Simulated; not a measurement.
**ZrGaSe: a short molecular-dynamics run**

A trajectory of ZrGaSe, a slab with 6 atoms that was not relaxed first: 60 steps of 1 fs under a Langevin thermostat at 300 K.

Method: DFT PBE, plane waves, PAW, scalar-relativistic, no spin polarisation.

**1. Starting point**

The cell holds 6 atoms (Ga2Se2Zr2): a = 3.578 Å, b = 3.573 Å, c = 23.408 Å, α = 90.00°, β = 90.00°, γ = 89.74°.

Coordinates:

```
CELL_PARAMETERS angstrom
3.57824 0.00000 0.00000
0.01616 3.57336 0.00000
0.00000 0.00000 23.40848
ATOMIC_POSITIONS crystal
Ga 0.90989 0.97532 0.64012
Ga 0.51257 0.54204 0.62562
Se 0.47015 0.95342 0.50633
Se 0.99854 0.52524 0.40592
Zr 0.53436 0.08158 0.35988
Zr 0.98276 0.43565 0.54787
```

**2. The run**

Input file input.yaml:

```yaml
crystal:
  lattice:
    - [3.578242, 0.0, 0.0]
    - [0.016164, 3.573364, 0.0]
    - [0.0, 0.0, 23.40847582]
  atoms:
    - { symbol: Ga, position: [0.909893, 0.97532, 0.64012279] }
    - { symbol: Ga, position: [0.512569, 0.542035, 0.62561893] }
    - { symbol: Se, position: [0.470148, 0.95342, 0.50633188] }
    - { symbol: Se, position: [0.998537, 0.525242, 0.40592136] }
    - { symbol: Zr, position: [0.534356, 0.081576, 0.35987721] }
    - { symbol: Zr, position: [0.982764, 0.435646, 0.54787447] }
kpoints:
  mp_grid: { grid: [4, 4, 1] }
magnetization:
  spin_polarized: false
scf:
  occupations: { method: cold, width: 0.15 }
hamiltonian:
  pseudopotentials: { kind: paw }
  xc: pbe
basis:
  ecutwfc: 420
md:
  timestep: 1.0
  n_steps: 60
  ensemble: nvt_langevin
  temperature: 300.0
  initial_velocities: maxwell_boltzmann
  seed: 32910
```

Started as:

```bash
> dft run input.yaml --threads 2 --pin off --max-ram 2560MiB --backend cpu --events-out ev --progress --plain --runs-dir out
```

What it wrote, cut to the lines that bear on the results:

```text
Warning: md: disabling space-group detection — thermal motion breaks the input geometry's symmetry, so no spatial operation reduces the k-mesh or symmetrises the density; time reversal is kept, so that k and −k are solved as one point where they differ and the mesh holds both, and exact [...]
Warning: RAYON_NUM_THREADS=2 ignored (pool sized by the plan → 2); use --threads N
[...]
Pseudopotentials: kind: paw
Pseudopotential: Ga, paw, valence charge 13, recommended cutoff 420 eV (normal), Ga.paw
Pseudopotential: Se, paw, valence charge 16, recommended cutoff 420 eV (normal), Se.paw
Pseudopotential: Zr, paw, valence charge 12, recommended cutoff 420 eV (normal), Zr.paw
Functional definition: PBE
[...]
Crystal: 6 atoms, lattice volume = 299.309 Å³
Basis set: ecut = 420 eV, 5827 PW (Γ), exchange–correlation on 48×48×320 points (8 copies of the dense FFT grid, shifted against one another)
Bands: 50, of which v1, the nominal top of the filled ones, is band 41 counted from 1 (40 counted from 0)
Symmetry: 1 space group operations
k-points: 10 of 16 (time reversal used)
[...]
SCF iter   1: F=—  HF=-26872.695251 eV  |F-HF|=—  |Δ(HF+E_count)|=         —  Δρ=5.98e-3  dr2=2.21e0  ethr=1.77e-3  ⟨swp⟩=7.6  Hψ=2012  notcnv=0
[...]
md step     0: t =     0.00 fs  T =   250.0 K  F+E_penalty+E_count = -26872.64802819 eV  E_kin = 0.193890 eV  (11 SCF iters)
[...]
md step     1: t =     1.00 fs  T =   259.3 K  F+E_penalty+E_count = -26872.64992270 eV  E_kin = 0.201111 eV  (8 SCF iters)
[...]
SCF iter   5: F=—  HF=-26872.658048 eV  |F-HF|=—  |Δ(HF+E_count)|=   1.38e-7  S|Δr|=    0.00e0  Δρ=6.13e-6  dr2=2.23e-7  ethr=1.26e-9  ⟨swp⟩=2.0  Hψ=727  notcnv=0
```

**3. The log goes on**

Output, continued, cut to the lines that bear on the results:

```text
SCF iter   6: F=—  HF=-26872.658049 eV  |F-HF|=—  |Δ(HF+E_count)|=   7.22e-8  S|Δr|=    0.00e0  Δρ=2.36e-6  dr2=3.36e-8  ethr=2.72e-10  ⟨swp⟩=2.0  Hψ=733  notcnv=0
[...]
md step     2: t =     2.00 fs  T =   292.6 K  F+E_penalty+E_count = -26872.65804858 eV  E_kin = 0.226964 eV  (7 SCF iters)
[...]
md step    16: t =    16.00 fs  T =   802.6 K  F+E_penalty+E_count = -26873.08142371 eV  E_kin = 0.622476 eV  (4 SCF iters)
[...]
md step    30: t =    30.00 fs  T =  1235.7 K  F+E_penalty+E_count = -26873.56315362 eV  E_kin = 0.958350 eV  (8 SCF iters)
[...]
md step    44: t =    44.00 fs  T =  1231.8 K  F+E_penalty+E_count = -26873.69459799 eV  E_kin = 0.955313 eV  (5 SCF iters)
[...]
md step    58: t =    58.00 fs  T =  1002.7 K  F+E_penalty+E_count = -26873.68707687 eV  E_kin = 0.777656 eV  (5 SCF iters)
[...]
Free energy (F): -26873.686971 eV
[...]
E sigma→0 (E₀):  -26873.678694 eV
Entropy (-TS):   -0.024832 eV (-4.139 meV/atom)
Fermi energy:    2.801759 eV
Step filling:    the computed levels leave a gap of 0.0170 eV = 0.1 smearing widths at the electron count; against every level under it full and every level over it empty, smearing changes F+E_penalty+E_count by -15.418 meV and its σ→0 estimate by -7.140 meV
[...]
--- Forces (eV/Å), atoms counted from 1 ---
  atom   1  Ga    -1.25485870    -0.93729002     0.21479221
  atom   2  Ga     1.54230662     0.72195756     0.28412988
  atom   3  Se     0.27341840     0.99098013     0.30764583
  atom   4  Se    -0.30841912     0.11347925    -0.71316807
  atom   5  Zr     0.31206580    -0.51823401     0.46596575
  atom   6  Zr    -0.56451950    -0.37089637    -0.55934518
[...]
--- MD trajectory: 60 steps, t = 0.0 → 60.0 fs ---
  final state: T = 1012.7 K   F+E_penalty+E_count = -26873.68697110 eV   E_kin = 0.785393 eV
```

It took 4.3 min on 2 threads of Intel Xeon Platinum 8259CL at 2.50GHz (Skylake/Cascade Lake), shared host; peak memory 0.78 GiB.

**4. Frames and traces**

One step in 4; energies are changes from step 0; msd is the mean square displacement from the start, the centre of mass held:

```csv
time (fs),T (K),potential energy change (meV/atom),msd Ga (Å²),msd Zr (Å²),msd Se (Å²)
0.0,250,0.0,0.000,0.000,0.000
4.0,299,-6.4,0.000,0.000,0.000
8.0,433,-21.9,0.001,0.001,0.000
12.0,562,-44.4,0.002,0.001,0.001
16.0,803,-72.2,0.006,0.002,0.002
20.0,1055,-100.6,0.012,0.003,0.003
24.0,1179,-125.8,0.020,0.005,0.005
28.0,1206,-145.0,0.031,0.008,0.008
32.0,1214,-158.8,0.045,0.011,0.010
36.0,1275,-168.2,0.062,0.015,0.013
40.0,1284,-172.9,0.081,0.020,0.017
44.0,1232,-174.4,0.103,0.025,0.021
48.0,1110,-174.7,0.125,0.031,0.026
52.0,1126,-174.0,0.149,0.036,0.031
56.0,1069,-173.4,0.173,0.042,0.036
60.0,1013,-173.2,0.197,0.048,0.040
```

time (fs), T (K) and a bar:
```
      0.0        250 
      3.0        278 #
      5.0        319 ##
      8.0        433 #####
     10.0        434 #####
     13.0        633 ##########
     16.0        803 ###############
     18.0        913 ##################
     21.0       1097 #######################
     23.0       1146 #########################
     26.0       1167 #########################
     29.0       1218 ###########################
     31.0       1249 ###########################
     34.0       1255 ############################
     37.0       1319 #############################
     39.0       1346 ##############################
     42.0       1238 ###########################
     44.0       1232 ###########################
     47.0       1149 #########################
     50.0       1061 ######################
     52.0       1126 ########################
     55.0       1045 ######################
     57.0       1065 ######################
     60.0       1013 #####################
```

**5. Positions and forces**

Positions (Å) and forces (eV/Å):

```xyz
6
Lattice="3.578 0.000 0.000 0.016 3.573 0.000 0.000 0.000 23.408" Properties=species:S:1:pos:R:3:forces:R:3 pbc="T T T" time_fs=8.0 T=433 dE=-0.1313
Ga    3.292    3.508   15.002    2.344    1.211    1.055
Ga    1.837    1.923   14.649   -3.136   -1.100    2.286
Se    1.704    3.391   11.832    0.416   -0.255   -0.625
Se    3.582    1.866    9.503    0.481    0.921   -0.330
Zr    1.886    0.303    8.417   -0.592   -1.190    0.310
Zr    3.532    1.563   12.843    0.487    0.412   -2.697
6
Lattice="3.578 0.000 0.000 0.016 3.573 0.000 0.000 0.000 23.408" Properties=species:S:1:pos:R:3:forces:R:3 pbc="T T T" time_fs=15.0 T=722 dE=-0.3902
Ga    3.328    3.535   15.027    1.784    0.562    0.859
Ga    1.818    1.908   14.667   -2.384   -0.518    2.201
Se    1.707    3.378   11.807    0.425   -0.116   -0.472
Se    3.579    1.861    9.503    0.348    0.894   -0.378
Zr    1.860    0.304    8.412   -0.450   -1.186    0.331
Zr    3.538    1.564   12.840    0.277    0.364   -2.543
6
Lattice="3.578 0.000 0.000 0.016 3.573 0.000 0.000 0.000 23.408" Properties=species:S:1:pos:R:3:forces:R:3 pbc="T T T" time_fs=22.0 T=1117 dE=-0.6832
Ga    3.372    3.569   15.058    1.173    0.005    0.590
Ga    1.783    1.889   14.694   -1.429   -0.040    1.943
Se    1.710    3.363   11.776    0.479    0.065   -0.328
Se    3.573    1.852    9.497    0.186    0.841   -0.408
Zr    1.828    0.292    8.412   -0.274   -1.154    0.327
Zr    3.550    1.571   12.825   -0.135    0.284   -2.125
6
Lattice="3.578 0.000 0.000 0.016 3.573 0.000 0.000 0.000 23.408" Properties=species:S:1:pos:R:3:forces:R:3 pbc="T T T" time_fs=30.0 T=1236 dE=-0.9151
Ga    3.429    3.604   15.093    0.503   -0.328    0.316
Ga    1.733    1.872   14.733   -0.358    0.228    1.594
Se    1.710    3.351   11.739    0.551    0.305   -0.156
Se    3.563    1.840    9.497   -0.002    0.748   -0.481
Zr    1.786    0.271    8.408   -0.069   -1.085    0.358
Zr    3.562    1.587   12.804   -0.624    0.131   -1.630
6
Lattice="3.578 0.000 0.000 0.016 3.573 0.000 0.000 0.000 23.408" Properties=species:S:1:pos:R:3:forces:R:3 pbc="T T T" time_fs=38.0 T=1322 dE=-1.0263
Ga    3.490    3.632   15.123   -0.097   -0.481    0.165
Ga    1.684    1.856   14.785    0.516    0.328    1.244
Se    1.714    3.342   11.699    0.550    0.547    0.025
Se    3.548    1.833    9.494   -0.147    0.612   -0.574
Zr    1.744    0.244    8.400    0.100   -0.971    0.416
Zr    3.571    1.607   12.787   -0.921   -0.034   -1.276
6
Lattice="3.578 0.000 0.000 0.016 3.573 0.000 0.000 0.000 23.408" Properties=species:S:1:pos:R:3:forces:R:3 pbc="T T T" time_fs=45.0 T=1238 dE=-1.0479
Ga    3.539    3.660   15.151   -0.539   -0.629    0.142
Ga    1.650    1.841   14.836    1.036    0.427    0.943
Se    1.717    3.338   11.661    0.505    0.713    0.164
Se    3.537    1.826    9.494   -0.243    0.482   -0.655
Zr    1.711    0.215    8.394    0.215   -0.857    0.468
Zr    3.576    1.624   12.771   -0.975   -0.135   -1.061
6
Lattice="3.578 0.000 0.000 0.016 3.573 0.000 0.000 0.000 23.408" Properties=species:S:1:pos:R:3:forces:R:3 pbc="T T T" time_fs=52.0 T=1126 dE=-1.0441
Ga    3.581    3.685   15.181   -0.922   -0.771    0.170
Ga    1.624    1.831   14.886    1.362    0.549    0.645
Se    1.720    3.335   11.624    0.391    0.859    0.267
Se    3.527    1.821    9.486   -0.286    0.336   -0.701
Zr    1.687    0.182    8.389    0.276   -0.722    0.489
Zr    3.570    1.644   12.751   -0.821   -0.251   -0.871
6
Lattice="3.578 0.000 0.000 0.016 3.573 0.000 0.000 0.000 23.408" Properties=species:S:1:pos:R:3:forces:R:3 pbc="T T T" time_fs=60.0 T=1013 dE=-1.0389
Ga    3.616    3.713   15.215   -1.255   -0.937    0.215
Ga    1.606    1.827   14.949    1.542    0.722    0.284
Se    1.716    3.332   11.590    0.273    0.991    0.308
Se    3.514    1.825    9.474   -0.308    0.113   -0.713
Zr    1.662    0.143    8.391    0.312   -0.518    0.466
Zr    3.550    1.660   12.717   -0.565   -0.371   -0.559
```

**6. Summary of results**

| quantity | value |
| --- | --- |
| length | 60 steps of 1 fs |
| temperature, first and last step | 250 and 1013 K |
| temperature, second half | mean 1174 K, from 1003 to 1346 K |
| potential energy, second half | -171 meV/atom from the start |
| mean square displacement, second half | Ga 0.112, Zr 0.027, Se 0.023 Å² |

In words: Against a set 300 K the second half averages 1174 K, going from 1236 to 1013 K over that half; the potential energy of that half lies 171 meV/atom under the start, so the atoms have moved to lower-lying arrangements, and the energy set free heats the cell. The farthest move is 0.50 Å, against a mean nearest distance of 2.5 Å at the start: no atom has changed site so far. A run of 60 fs with 6 atoms shows the motion but fixes no equilibrium value.
